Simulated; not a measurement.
# Be4ZnTe: one candidate of a structure search, part 2 of 2

Where does this trial cell of Be4ZnTe go when cell and atoms are let free?

DFT PBE, scalar-relativistic, plane waves, PAW. The steps go on from the part before.

## 4. Relaxation on the finer mesh

The end of the coarse run is made exact in the group found at a tolerance of 0.06 Å and reduced to its primitive cell.

The input, input.yaml:

```yaml
crystal:
  lattice:
    - [0.0, 3.3773441642, 3.3773441642]
    - [3.3773441642, 0.0, 3.3773441642]
    - [3.3773441642, 3.3773441642, 0.0]
  atoms:
    - { symbol: Be, position: [0.627970091, 0.627970091, 0.1160897271] }
    - { symbol: Be, position: [0.627970091, 0.1160897271, 0.627970091] }
    - { symbol: Be, position: [0.1160897271, 0.627970091, 0.627970091] }
    - { symbol: Be, position: [0.627970091, 0.627970091, 0.627970091] }
    - { symbol: Zn, position: [0.0, 0.0, 0.0] }
    - { symbol: Te, position: [0.25, 0.25, 0.25] }
basis:
  ecutwfc: 420
kpoints:
  mp_grid: { grid: [10, 10, 10] }
hamiltonian:
  xc: pbe
scf:
  occupations: { method: gaussian, width: 0.1 }
output:
  forces: true
  stress: true
  eigenvalues: true
  write_density: true
  write_potential: true
  elf: true
  volumetric_format: npy
relax:
  adjacent_minimum: "off"
  f_tol: 0.01
  max_steps: 80
  cell: { stress_tol: 0.05 }
```

On the command line:

```bash
> dft run input.yaml --threads 1 --pin off --max-ram 2560MiB --backend cpu --events-out ev --progress --plain --runs-dir out
```

What it wrote:

```text
Warning: RAYON_NUM_THREADS=1 ignored (pool sized by the plan → 1); use --threads N
Engine: dft, aarch64-unknown-linux-gnu
Pseudopotentials: kind: paw
Pseudopotential: Be, paw, valence charge 2, recommended cutoff 420 eV (normal), Be.paw
Pseudopotential: Zn, paw, valence charge 12, recommended cutoff 420 eV (normal), Zn.paw
Pseudopotential: Te, paw, valence charge 16, recommended cutoff 420 eV (normal), Te.paw
Functional definition: PBE
  parameter kappa = 0.804
  parameter beta = 0.06672455060314922
  exchange = pbe_x(kappa = kappa, mu = beta*pi^2/3)
  correlation = pbe_c(beta = beta)
Crystal: 6 atoms, lattice volume = 77.047 Å³
Basis set: ecut = 420 eV, 1459 PW (Γ), exchange–correlation on 64×64×64 points (8 copies of the dense FFT grid, shifted against one another)
Bands: 24, of which v1, the nominal top of the filled ones, is band 18 counted from 1 (17 counted from 0)
Symmetry: 24 space group operations
Space group: F-43m (ITA 216), of the structure as read, at distance tolerance 4.3e-5 Å
k-points: 47 of 1000 (time reversal used)
Non-local potential: Be, projectors of the file, l = 0: 2, l = 1: 2, l = 2: 1
Non-local potential: Zn, projectors of the file, l = 0: 2, l = 1: 2, l = 2: 3, l = 3: 1
Non-local potential: Te, projectors of the file, l = 0: 2, l = 1: 2, l = 2: 2, l = 3: 2
PAW form: soft (Blöchl's): semilocal exchange-correlation on the pseudo side does not see the compensation charge
PAW one-centre angular grid: Be, 110 points (default); XC on 64 Gauss nodes
PAW one-centre angular grid: Zn, 590 points (default); XC on 64 Gauss nodes
PAW one-centre angular grid: Te, 590 points (default); XC on 64 Gauss nodes
Initial density: superposition of atomic densities (neutral atoms: chi_scale 0, normalization atom), corrected by the library's trained network
Initial wavefunctions: pseudopotential atomic-orbital guess
Functional: x = pbe(κ = 0.804, μ = 0.2195149727645171), c = pbe(β = 0.06672455060314922)
SCF iter   1: F=—  HF=-10666.830890 eV  |F-HF|=—  |Δ(HF+E_count)|=         —  Δρ=3.55e-3  dr2=2.03e-2  ethr=1.77e-3  ⟨swp⟩=7.6  Hψ=6166  notcnv=0
preconditioner: auto → Kerker (q_TF=auto, 2.403 Å⁻¹)  [metal: Δε(μ)=0.032 eV  Ē_g=8.881 eV  σ=0.100 eV  W_gap=0.17  n_scr=14 (ndim 8)  ℏωp=21.6 eV  f_vac=0.000  D(μ)=1.99/eV (n_scr^D=14)]
SCF iter   2: F=—  HF=-10666.826296 eV  |F-HF|=—  |Δ(HF+E_count)|=   4.59e-3  Δρ=1.85e-3  dr2=6.11e-3  ethr=5.65e-5  ⟨swp⟩=2.4  Hψ=2041  notcnv=0
SCF iter   3: F=—  HF=-10666.824908 eV  |F-HF|=—  |Δ(HF+E_count)|=   1.39e-3  Δρ=1.66e-3  dr2=2.85e-3  ethr=1.70e-5  ⟨swp⟩=2.0  Hψ=1442  notcnv=0
SCF iter   4: F=—  HF=-10666.823868 eV  |F-HF|=—  |Δ(HF+E_count)|=   1.04e-3  Δρ=2.83e-4  dr2=3.87e-5  ethr=7.91e-6  ⟨swp⟩=2.0  Hψ=1612  notcnv=0  defer=1
SCF iter   5: F=—  HF=-10666.823923 eV  |F-HF|=—  |Δ(HF+E_count)|=   5.47e-5  Δρ=1.38e-4  dr2=8.25e-6  ethr=1.07e-7  ⟨swp⟩=2.0  Hψ=1619  notcnv=0  defer=1
SCF iter   6: F=—  HF=-10666.823924 eV  |F-HF|=—  |Δ(HF+E_count)|=   1.60e-6  Δρ=2.21e-5  dr2=3.26e-7  ethr=2.29e-8  ⟨swp⟩=2.3  Hψ=1459  notcnv=0  defer=1
SCF iter   7: F=-10666.823924 eV  HF=-10666.823924 eV  |F-HF|=1.93e-8  |Δ(HF+E_count)|=   3.80e-7  Δρ=8.21e-6  dr2=4.58e-8  ethr=2.78e-10  ⟨swp⟩=12.1  Hψ=8346  notcnv=0
SCF 1 converged in 7 iterations: F = -10666.823924 eV  dr2 = 4.58e-8
relax step   1: F+E_penalty+E_count = -10666.82392446 eV  Δ(F+E_penalty+E_count) = +0.000e0 eV  max|allowed force component| = 2.946e-2 eV/Å  Δτ_max = 0.0000 Å  P = -0.131 GPa  Ω = 77.047 Å³  (7 SCF iters, dr2 threshold 1.00e-7 eV, accepted)
Crystal: 6 atoms, lattice volume = 76.937 Å³
Initial density: handed on by an earlier stage of this run
Initial wavefunctions: those handed on with the density
iter 1 solved again at ethr=1.44e-6 eV; its pass at ethr=3.10e-3 eV (dr2=5.17e-4 eV) is discarded
SCF iter   1: F=—  HF=-10666.824735 eV  |F-HF|=—  |Δ(HF+E_count)|=         —  Δρ=4.86e-4  dr2=5.32e-4  ethr=1.44e-6  ⟨swp⟩=2.0  Hψ=5292  notcnv=0
preconditioner: auto → Kerker (q_TF=auto, 2.404 Å⁻¹)  [metal: Δε(μ)=0.011 eV  Ē_g=8.949 eV  σ=0.100 eV  W_gap=0.06  n_scr=14 (ndim 8)  ℏωp=21.6 eV  f_vac=0.000  D(μ)=1.95/eV (n_scr^D=14)]
SCF iter   2: F=—  HF=-10666.824623 eV  |F-HF|=—  |Δ(HF+E_count)|=   1.12e-4  Δρ=3.12e-4  dr2=2.25e-4  ethr=1.44e-6  ⟨swp⟩=1.0  Hψ=1128  notcnv=0
SCF iter   3: F=—  HF=-10666.824548 eV  |F-HF|=—  |Δ(HF+E_count)|=   7.48e-5  Δρ=1.61e-4  dr2=1.10e-5  ethr=6.24e-7  ⟨swp⟩=2.5  Hψ=1652  notcnv=0
SCF iter   4: F=—  HF=-10666.824574 eV  |F-HF|=—  |Δ(HF+E_count)|=   2.56e-5  Δρ=2.39e-5  dr2=5.02e-7  ethr=3.07e-8  ⟨swp⟩=2.0  Hψ=1666  notcnv=0
SCF iter   5: F=-10666.824573 eV  HF=-10666.824573 eV  |F-HF|=2.21e-8  |Δ(HF+E_count)|=   2.73e-7  Δρ=5.01e-6  dr2=2.95e-8  ethr=1.51e-10  ⟨swp⟩=9.6  Hψ=8017  notcnv=0
SCF 2 converged in 5 iterations: F = -10666.824573 eV  dr2 = 2.95e-8
relax step   2: F+E_penalty+E_count = -10666.82457326 eV  Δ(F+E_penalty+E_count) = -6.488e-4 eV  max|allowed force component| = 1.253e-2 eV/Å  Δτ_max = 0.0039 Å  P = +0.013 GPa  Ω = 76.937 Å³  energy of the carried Pulay correction = +3.599e-5 eV  (5 SCF iters, dr2 threshold 5.42e-8 eV, accepted)
Crystal: 6 atoms, lattice volume = 77.014 Å³
iter 1 solved again at ethr=8.67e-7 eV; its pass at ethr=3.10e-3 eV (dr2=3.12e-4 eV) is discarded
SCF iter   1: F=—  HF=-10666.824760 eV  |F-HF|=—  |Δ(HF+E_count)|=         —  Δρ=3.87e-4  dr2=3.20e-4  ethr=8.67e-7  ⟨swp⟩=2.0  Hψ=5319  notcnv=0
preconditioner: auto → Kerker (q_TF=auto, 2.404 Å⁻¹)  [metal: Δε(μ)=0.013 eV  Ē_g=8.949 eV  σ=0.100 eV  W_gap=0.07  n_scr=14 (ndim 8)  ℏωp=21.6 eV  f_vac=0.000  D(μ)=1.96/eV (n_scr^D=14)]
SCF iter   2: F=—  HF=-10666.824692 eV  |F-HF|=—  |Δ(HF+E_count)|=   6.78e-5  Δρ=2.52e-4  dr2=1.40e-4  ethr=8.67e-7  ⟨swp⟩=1.0  Hψ=1128  notcnv=0
SCF iter   3: F=—  HF=-10666.824641 eV  |F-HF|=—  |Δ(HF+E_count)|=   5.07e-5  Δρ=8.67e-5  dr2=3.55e-6  ethr=3.88e-7  ⟨swp⟩=2.1  Hψ=1474  notcnv=0
SCF iter   4: F=—  HF=-10666.824667 eV  |F-HF|=—  |Δ(HF+E_count)|=   2.59e-5  Δρ=1.59e-5  dr2=1.36e-7  ethr=9.86e-9  ⟨swp⟩=2.0  Hψ=1654  notcnv=0
SCF iter   5: F=—  HF=-10666.824667 eV  |F-HF|=—  |Δ(HF+E_count)|=   1.25e-7  Δρ=3.92e-6  dr2=1.25e-8  ethr=3.77e-10  ⟨swp⟩=2.2  Hψ=1811  notcnv=0
SCF iter   6: F=-10666.824667 eV  HF=-10666.824667 eV  |F-HF|=7.06e-10  |Δ(HF+E_count)|=   3.64e-9  Δρ=9.25e-7  dr2=9.20e-10  ethr=2.73e-11  ⟨swp⟩=7.1  Hψ=5921  notcnv=0
SCF 3 converged in 6 iterations: F = -10666.824667 eV  dr2 = 9.20e-10
relax step   3: F+E_penalty+E_count = -10666.82466687 eV  Δ(F+E_penalty+E_count) = -9.362e-5 eV  max|allowed force component| = 1.610e-3 eV/Å  Δτ_max = 0.0034 Å  P = -0.054 GPa  Ω = 77.014 Å³  energy of the carried Pulay correction = +1.065e-5 eV  (6 SCF iters, dr2 threshold 9.81e-9 eV, accepted)
Crystal: 6 atoms, lattice volume = 76.954 Å³
iter 1 solved again at ethr=3.38e-8 eV; its pass at ethr=3.10e-3 eV (dr2=1.22e-5 eV) is discarded
SCF iter   1: F=—  HF=-10666.824672 eV  |F-HF|=—  |Δ(HF+E_count)|=         —  Δρ=7.97e-5  dr2=1.29e-5  ethr=3.38e-8  ⟨swp⟩=2.1  Hψ=5975  notcnv=0
preconditioner: auto → Kerker (q_TF=auto, 2.404 Å⁻¹)  [metal: Δε(μ)=0.012 eV  Ē_g=8.950 eV  σ=0.100 eV  W_gap=0.07  n_scr=14 (ndim 8)  ℏωp=21.6 eV  f_vac=0.000  D(μ)=1.96/eV (n_scr^D=14)]
SCF iter   2: F=—  HF=-10666.824700 eV  |F-HF|=—  |Δ(HF+E_count)|=   2.85e-5  Δρ=4.37e-5  dr2=4.36e-6  ethr=3.38e-8  ⟨swp⟩=1.6  Hψ=1452  notcnv=0
SCF iter   3: F=—  HF=-10666.824698 eV  |F-HF|=—  |Δ(HF+E_count)|=   2.29e-6  Δρ=4.65e-5  dr2=1.30e-6  ethr=1.21e-8  ⟨swp⟩=2.0  Hψ=1682  notcnv=0
SCF iter   4: F=—  HF=-10666.824697 eV  |F-HF|=—  |Δ(HF+E_count)|=   6.77e-7  Δρ=5.91e-6  dr2=3.27e-8  ethr=3.61e-9  ⟨swp⟩=2.0  Hψ=1683  notcnv=0
SCF iter   5: F=-10666.824697 eV  HF=-10666.824697 eV  |F-HF|=1.65e-9  |Δ(HF+E_count)|=   1.08e-8  Δρ=1.94e-6  dr2=2.69e-9  ethr=2.00e-11  ⟨swp⟩=7.3  Hψ=6020  notcnv=0
SCF 4 converged in 5 iterations: F = -10666.824697 eV  dr2 = 2.69e-9
relax step   4: F+E_penalty+E_count = -10666.82469707 eV  Δ(F+E_penalty+E_count) = -3.020e-5 eV  max|allowed force component| = 2.657e-4 eV/Å  Δτ_max = 0.0004 Å  P = +0.011 GPa  Ω = 76.954 Å³  energy of the carried Pulay correction = +3.029e-5 eV  (5 SCF iters, dr2 threshold 7.21e-9 eV, accepted)
Initial wavefunctions: pseudopotential atomic-orbital guess (no wavefunctions were taken with the density)
iter 1 solved again at ethr=2.01e-7 eV; its pass at ethr=3.10e-3 eV (dr2=7.22e-5 eV) is discarded
SCF iter   1: F=—  HF=-10666.824624 eV  |F-HF|=—  |Δ(HF+E_count)|=         —  Δρ=2.37e-6  dr2=4.12e-9  ethr=2.01e-7  ⟨swp⟩=3.0  Hψ=8908  notcnv=0
eigensolver tolerance schedule: the retry pair's looser diagonalisation over-reported the residual by 17513.98 of it (diagonalisation noise at an unbounded share of the residual, at the tolerance the schedule requests for it); recorded, not acted on — ethr = c·dr2/N_el stays at c = 1.0e-1
preconditioner: auto → Kerker (q_TF=auto, 2.404 Å⁻¹)  [metal: Δε(μ)=0.012 eV  Ē_g=8.951 eV  σ=0.100 eV  W_gap=0.07  n_scr=14 (ndim 8)  ℏωp=21.6 eV  f_vac=0.000  D(μ)=1.96/eV (n_scr^D=14)]
SCF iter   2: F=—  HF=-10666.824655 eV  |F-HF|=—  |Δ(HF+E_count)|=   3.06e-5  Δρ=2.70e-6  dr2=2.94e-9  ethr=1.15e-11  ⟨swp⟩=3.0  Hψ=2620  notcnv=0
SCF iter   3: F=—  HF=-10666.824655 eV  |F-HF|=—  |Δ(HF+E_count)|=  8.00e-11  Δρ=7.62e-7  dr2=2.62e-10  ethr=8.16e-12  ⟨swp⟩=2.0  Hψ=1418  notcnv=0
SCF iter   4: F=-10666.824655 eV  HF=-10666.824655 eV  |F-HF|=3.09e-11  |Δ(HF+E_count)|=    0.00e0  Δρ=2.13e-7  dr2=4.36e-11  ethr=1.00e-12  ⟨swp⟩=5.5  Hψ=6423  notcnv=0
SCF 5 converged in 4 iterations: F = -10666.824655 eV  dr2 = 4.36e-11
relax step   5: F+E_penalty+E_count = -10666.82465481 eV  Δ(F+E_penalty+E_count) = +4.226e-5 eV  max|allowed force component| = 2.532e-4 eV/Å  Δτ_max = 0.0000 Å  P = +0.011 GPa  Ω = 76.954 Å³  stress off target by 1.13e-2 GPa  SCF on the basis re-selected at this cell (its energy is not comparable with the rows above)  (4 SCF iters)
basis re-selected at this cell: Δ(F+E_penalty+E_count) = +4.226e-5 eV, ΔP = +0.000 GPa vs the last step (what re-selecting the basis moved, of the pressure what is left beyond the Pulay correction that the steps carried, after the strain that the cell walked since its last selection, with what the two solves' SCF thresholds leave and, on support functions, any second-order correction that the steps lacked; it is no measure of the basis error at this ecutwfc). This SCF's stress stands 1.13e-2 GPa from its target on what of the cell is left free (relax.cell.stress_tol is 5.00e-2 GPa) and its largest allowed force component is 2.53e-4 eV/Å (relax.f_tol is 1.00e-2 eV/Å): within both
SCF converged after 4 iterations
Free energy (F): -10666.824655 eV
Harris-Foulkes:  -10666.824655 eV  (|F-HF|=3.09e-11)
Internal energy: -10666.814862 eV  (E = F + TS)
E sigma→0 (E₀):  -10666.819759 eV
Entropy (-TS):   -0.009792 eV (-1.632 meV/atom)
Fermi energy:    10.495898 eV
--- Per-component energies (eV) ---
  E_band       = -170.126519
  E_kinetic    = 387.636756
  E_local      = -3173.883110  (includes V_loc(G=0)·N_el)
  E_nonlocal   = 317.691208
  E_hartree    = 1655.919426
  E_xc         = -338.922495
  E_vxc        = -237.275220  (∫ρ·V_xc dr)
  E_paw        = -6724.510911  (= ΣΔE_a)
  E_vpaw       = -776.134756  (= ΣTr[D̂ρ^β])
  E_aug_tail   = -0.000505  (compensation charges beyond the density's cutoff)
  E_ewald      = -2790.745231
  E_smearing   = -0.009792  (= −TS)
  E_closure    = 0.000000  (closes the sum)
  Σ components = -10666.824655   (vs F -10666.824655, Δ=0.00e0)
--- Forces (eV/Å), atoms counted from 1 ---
  atom   1  Be     0.00025318     0.00025318    -0.00025318
  atom   2  Be     0.00025318    -0.00025318     0.00025318
  atom   3  Be    -0.00025318     0.00025318     0.00025318
  atom   4  Be    -0.00025318    -0.00025318    -0.00025318
  atom   5  Zn    -0.00000000     0.00000000     0.00000000
  atom   6  Te     0.00000000     0.00000000    -0.00000000
  max |Σ_I F_I| component: 8.36e-17 eV/Å
--- Stress (GPa, compression-positive) ---
        0.011289      -0.000000      -0.000000
       -0.000000       0.011289      -0.000000
       -0.000000      -0.000000       0.011289
  P = ⅓ Tr σ = 0.0113 GPa (0.113 kbar)
--- Band table (eV; the first three rows and the last of 47) ---
  k-point 0: bands = ["-27.8086", "-27.8086", "-27.8086", "-27.8075", "-27.8075", "-3.6177", "2.6140", "2.6140", "2.6140", "2.8167", "2.8167", "4.8099", "6.1707", "6.1707", "6.1707", "7.3721", "8.7096", "8.7096", "8.7096", "10.7106", "10.7106", "11.0287", "12.3303", "12.3303"]
  k-point 1: bands = ["-27.8086", "-27.8086", "-27.8086", "-27.8074", "-27.8074", "-3.5616", "2.5600", "2.6209", "2.6209", "2.8166", "2.8166", "4.4707", "6.0721", "6.0785", "6.0785", "7.3899", "8.7663", "8.7663", "8.9206", "10.5645", "10.5645", "11.3449", "12.7915", "12.7965"]
  k-point 2: bands = ["-27.8086", "-27.8085", "-27.8085", "-27.8074", "-27.8074", "-3.4041", "2.3758", "2.6370", "2.6370", "2.8192", "2.8192", "3.7661", "5.8676", "5.8676", "5.9462", "7.3353", "8.7494", "8.7494", "9.3336", "10.6435", "10.6435", "12.4385", "13.7759", "13.7759"]
  k-point 46: bands = ["-27.8085", "-27.8083", "-27.8081", "-27.8074", "-27.8073", "-2.6043", "2.0347", "2.5033", "2.6394", "2.8503", "2.9133", "2.9374", "3.1977", "3.4039", "6.6168", "7.7299", "8.9904", "9.8156", "12.7300", "13.1088", "13.5277", "14.0385", "14.6937", "14.8531"]
--- Relaxed structure (4 steps of the walk, 4 accepted, 1 SCFs on fresh bases) ---
  F+E_penalty+E_count = -10666.82465481 eV   max|allowed force component| = 2.532e-4 eV/Å   (the final SCF, on the basis selected at the relaxed cell)
  cell:  # Å, volume = 76.9544 Å³
    - [1.019074406579118e-32, 3.37598962944466, 3.37598962944466]
    - [3.37598962944466, -7.897826650988165e-34, 3.37598962944466]
    - [3.37598962944466, 3.37598962944466, 1.3273444145693014e-32]
  atoms:
    - { symbol: Be, position: [0.6285648034525507, 0.6285648034525507, 0.11430558964234727] }
    - { symbol: Be, position: [0.6285648034525507, 0.11430558964234727, 0.6285648034525508] }
    - { symbol: Be, position: [0.11430558964234727, 0.6285648034525507, 0.6285648034525508] }
    - { symbol: Be, position: [0.6285648034525507, 0.6285648034525507, 0.6285648034525507] }
    - { symbol: Zn, position: [3.343980382506301e-20, 1.0700737224021182e-20, -4.9490909661094575e-20] }
    - { symbol: Te, position: [0.25, 0.25, 0.25] }
```

It took 54 s on 1 thread of Arm Neoverse V1, shared host; peak memory 0.38 GiB.

Relaxation path:

```
step  E - E(step 1) (eV/cell)  largest force component (eV/Å)  pressure (GPa)  volume (Å³)
   1                   0.0000                          0.0295           -0.13        77.05
   2                  -0.0006                          0.0125            0.01        76.94
   3                  -0.0007                          0.0016           -0.05        77.01
   4                  -0.0008                          0.0003            0.01        76.95
   5                  -0.0007                          0.0003            0.01        76.95
```

Step 1 is the start. Step 5 repeats the geometry before it on a plane-wave basis chosen anew for that cell, so its energy need not be comparable with the rows above.

Lengths and angles in the start's conventional setting:

|  | before | after | change |
| --- | --- | --- | --- |
| a (Å) | 6.755 | 6.752 | 0.0 % |
| b (Å) | 6.755 | 6.752 | 0.0 % |
| c (Å) | 6.755 | 6.752 | 0.0 % |
| volume (Å³/atom) | 12.84 | 12.83 | -0.1 % |
| shortest distance (Å) | 2.331 | 2.319 | -0.5 % |
| space group (0.01 Å) | F-43m | F-43m | same |

Forces and stress were held to the start's 24 operations: a distortion of lower symmetry was not tested.

Axes a, b and c in the maps are those of this run's conventional cell (a, b, c = 6.752, 6.752, 6.752 Å).

Density in a lattice plane of the grid's cell (edges 6.75 and 6.75 Å, at 0.129 of the third edge), which holds Be.

Ten even steps from '0' (0.08 e/Å³) to '9' (1.26 e/Å³):
```
321100000000111000000112
111111111100110000100011
001123332110000001110000
001235753210000011111000
001247974210000111111100
001235753210000011111000
001123332110000001110000
100111111111111000100001
100000000112321100000011
111000000123431100000011
111000000112321100000000
110000100011111111111100
000001110000001123332110
000011111000001235753210
000111111100001247974210
000011111000001235753210
000001110000001123332110
111000100001100111111111
321100000011100000000112
431100000011111000000123
```
Columns run along the first of these edges and rows up along the second, over one cell in 24 and 20 even steps from the bottom left corner. Atoms in the plane (fractional): Be at (0.37, 0.13), Be at (0.87, 0.63), Be at (0.13, 0.37), Be at (0.63, 0.87).

ELF in the same plane.

Values, 12 rows by 12 columns:
```
0.21 0.20 0.31 0.42 0.42 0.43 0.53 0.08 0.04 0.46 0.47 0.27
0.29 0.31 0.46 0.48 0.50 0.42 0.40 0.04 0.05 0.58 0.62 0.47
0.36 0.42 0.48 0.44 0.48 0.42 0.36 0.46 0.58 0.69 0.58 0.46
0.40 0.42 0.50 0.48 0.46 0.31 0.29 0.47 0.62 0.58 0.05 0.04
0.53 0.43 0.42 0.42 0.31 0.20 0.21 0.27 0.47 0.46 0.04 0.08
0.67 0.53 0.40 0.36 0.29 0.21 0.19 0.21 0.29 0.36 0.40 0.53
0.53 0.08 0.04 0.46 0.47 0.27 0.21 0.20 0.31 0.42 0.42 0.43
0.40 0.04 0.05 0.58 0.62 0.47 0.29 0.31 0.46 0.48 0.50 0.42
0.36 0.46 0.58 0.69 0.58 0.46 0.36 0.42 0.48 0.44 0.48 0.42
0.29 0.47 0.62 0.58 0.05 0.04 0.40 0.42 0.50 0.48 0.46 0.31
0.21 0.27 0.47 0.46 0.04 0.08 0.53 0.43 0.42 0.42 0.31 0.20
0.19 0.21 0.29 0.36 0.40 0.53 0.67 0.53 0.40 0.36 0.29 0.21
```
Columns run along the first of these edges and rows up along the second, over one cell in 12 and 12 even steps from the bottom left corner. Atoms in the plane (fractional): Be at (0.37, 0.13), Be at (0.87, 0.63), Be at (0.13, 0.37), Be at (0.63, 0.87).

Both are smooth fields of the valence electrons: close to the nuclei they are not physical.

The highest ELF values outside the cores: 0.80 between the atoms, 1.5 Å from Be; 0.51 on the Te–Be line, 1.2 Å from Te; 0.51 beside Te, off the lines to its neighbours, 1.2 Å from Te.

## 5. Changed: mixing.algorithm msr1, mixing.beta 0.1, mixing.ndim 8

The input, input.yaml:

```yaml
crystal:
  lattice:
    - [0.0, 3.3759896294, 3.3759896294]
    - [3.3759896294, 0.0, 3.3759896294]
    - [3.3759896294, 3.3759896294, 0.0]
  atoms:
    - { symbol: Be, position: [0.6285648035, 0.6285648035, 0.1143055896] }
    - { symbol: Be, position: [0.6285648035, 0.1143055896, 0.6285648035] }
    - { symbol: Be, position: [0.1143055896, 0.6285648035, 0.6285648035] }
    - { symbol: Be, position: [0.6285648035, 0.6285648035, 0.6285648035] }
    - { symbol: Zn, position: [0.0, 0.0, 0.0] }
    - { symbol: Te, position: [0.25, 0.25, 0.25] }
basis:
  ecutwfc: 420
kpoints:
  mp_grid: { grid: [10, 10, 10] }
hamiltonian:
  xc: pbe
scf:
  occupations: { method: gaussian, width: 0.1 }
  mixing: { algorithm: msr1, beta: 0.1, ndim: 8 }
output:
  forces: true
  eigenvalues: true
  stress: true
```

On the command line:

```bash
> dft run input.yaml --threads 1 --pin off --max-ram 2560MiB --backend cpu --events-out ev --progress --plain --runs-dir out
```

What it wrote, shortened:

```text
Warning: RAYON_NUM_THREADS=1 ignored (pool sized by the plan → 1); use --threads N
[...]
[... 5 set-up lines as earlier in the session ...]
[...]
Crystal: 6 atoms, lattice volume = 76.954 Å³
Basis set: ecut = 420 eV, 1459 PW (Γ), exchange–correlation on 64×64×64 points (8 copies of the dense FFT grid, shifted against one another)
Bands: 24, of which v1, the nominal top of the filled ones, is band 18 counted from 1 (17 counted from 0)
[... 2 set-up lines as earlier in the session ...]
k-points: 47 of 1000 (time reversal used)
[...]
SCF iter   7: F=-10666.824655 eV  HF=-10666.824655 eV  |F-HF|=2.07e-8  |Δ(HF+E_count)|=   2.44e-7  Δρ=9.54e-6  dr2=3.11e-8  ethr=2.78e-10  ⟨swp⟩=8.9  Hψ=5991  notcnv=0
[...]
SCF converged after 7 iterations
Free energy (F): -10666.824655 eV
[...]
E sigma→0 (E₀):  -10666.819759 eV
Entropy (-TS):   -0.009792 eV (-1.632 meV/atom)
Fermi energy:    10.495892 eV
[...]
--- Forces (eV/Å), atoms counted from 1 ---
  atom   1  Be     0.00024391     0.00024391    -0.00024391
  atom   2  Be     0.00024391    -0.00024391     0.00024391
  atom   3  Be    -0.00024391     0.00024391     0.00024391
  atom   4  Be    -0.00024391    -0.00024391    -0.00024391
  atom   5  Zn    -0.00000000     0.00000000     0.00000000
  atom   6  Te     0.00000000     0.00000000    -0.00000000
[...]
--- Stress (GPa, compression-positive) ---
        0.011421       0.000000      -0.000000
       -0.000000       0.011421       0.000000
       -0.000000       0.000000       0.011421
  P = ⅓ Tr σ = 0.0114 GPa (0.114 kbar)
--- Band table (eV; the first three rows and the last of 47) ---
[... band rows left out ...]
[...]
```

Wall time 9.6 s (1 thread of Arm Neoverse V1, shared host); peak memory 0.35 GiB.

| run | ending | energy change | pressure (GPa) | gap (eV) | force (eV/Å) | cycles | time |
| --- | --- | --- | --- | --- | --- | --- | --- |
| step 4 | converged | 0 | 0.0 | 0.00 | 0.00 | - | 54 s |
| variant | converged | 0.0 meV/atom | 0.0 | 0.00 | 0.00 | 7 | 9.6 s |

The changed mixing doesn't alter the result here (within 0.5 meV/atom).

## 6. What came out

The summary covers parts 1 to 2. Changes of volume or cell count from the first structure of part 1.

| quantity | value |
| --- | --- |
| symmetry at the end (tolerance 0.05 Å) | space group F-43m (No. 216) |
| conventional cell | a = 6.752 Å, b = 6.752 Å, c = 6.752 Å, α = 90.00°, β = 90.00°, γ = 90.00° |
| volume | 12.83 Å³/atom |
| energy over the elements | +0.54 eV/atom |
| gap on the mesh | none (metal) |

The space group F-43m (No. 216) is kept, and the volume per atom grows by 8.1 % from the first guess. With a positive formation energy it can't be a ground state. No finished test with a distortion of lower symmetry is shown, so the end may be a saddle point. Spin-orbit coupling is left out for Te.
